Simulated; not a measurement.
Task: a ladder of methods at one geometry of CH2AlNSSe, SMILES [NH2][Al]1[Se][C]1=S, with the program's Python interface. Give the script and its output. Settings (for the species named): LC-wPBE, def2-SVP basis, multiplicity 1. The script varies functional: lc_wpbe, pbe0, r2scan0, lda.

```xyz
7

N    -1.4671    0.8583    0.8206
Al   -0.2839   -0.4728    0.3201
Se    1.2531   -1.8500    0.8048
C     1.4011   -0.9468   -0.9374
S     2.0935   -0.5831   -2.1018
H    -0.9471    1.7416    1.1089
H    -1.9883    1.1848   -0.0608
```

The script, `run_methods.py`:
```python
"""CH2AlNSSe at several levels of theory."""

from pathlib import Path

import dft as az
from ase import Atoms
import numpy as np

BASIS = "def2-SVP"

atoms = Atoms(["N", "Al", "Se", "C", "S", "H", "H"], positions=[
    (-1.4671, 0.8583, 0.8206),
    (-0.2839, -0.4728, 0.3201),
    (1.2531, -1.85, 0.8048),
    (1.4011, -0.9468, -0.9374),
    (2.0935, -0.5831, -2.1018),
    (-0.9471, 1.7416, 1.1089),
    (-1.3671, 0.8583, 0.8206),
])
geometry = az.Crystal.molecule_from_ase(atoms)

calc = geometry.calculation().basis(gaussian=BASIS)

print("functional    E (Ha)        dipole (D)   HOMO (eV)  LUMO (eV)")
for name in ["lc_wpbe", "pbe0", "r2scan0", "lda"]:
    report = calc.functional(name).forces().orbitals().run(threads=1, pin="off", runs_dir="runs").report
    lines = Path(report["orbitals_path"]).read_text().splitlines()
    field_of = lambda key: [line.split("=")[1].strip() for line in lines if line.startswith(key)]
    orbitals = [(27.211386 * float(e), s, float(n)) for e, s, n in zip(field_of("Ene="), field_of("Spin="), field_of("Occup="))]
    homo = max(e for e, _, n in orbitals if n > 0.5)
    lumo = min(e for e, _, n in orbitals if n < 0.5)
    dipole = 4.803205 * np.linalg.norm(report["charge_distribution"]["dipole_moment_e_ang"])
    print(f"{name:10s} {report['free_energy_ev'] / 27.211386246:14.6f} {dipole:9.3f} {homo:11.3f} {lumo:10.3f}")
```

Running `python run_methods.py` prints:
```text
functional    E (Ha)        dipole (D)   HOMO (eV)  LUMO (eV)
lc_wpbe      -3111.982676     1.136      -7.269     -0.242
pbe0         -3111.941742     1.172      -5.070     -2.272
r2scan0      -3112.443184     1.116      -5.160     -2.185
lda          -3105.964615     1.495      -4.330     -3.123
```

Notes:
- The input holds a mistake (two atoms almost overlap), so what it prints is no property of CH2AlNSSe.
- The geometry is a force-field or estimated start, not a minimum of this method, and the basis set is short of its limit. A lower total doesn't mark the better method: functionals have no common bound, and MP2 and coupled cluster aren't variational.
- Levels such as HOMO and LUMO are orbital energies: with these approximate functionals they aren't the ionisation energy and electron affinity, and their gap isn't the fundamental gap.
- Hardware and time: 23 s on 1 thread of Arm Neoverse V2, on a shared host, peak memory 0.33 GiB.
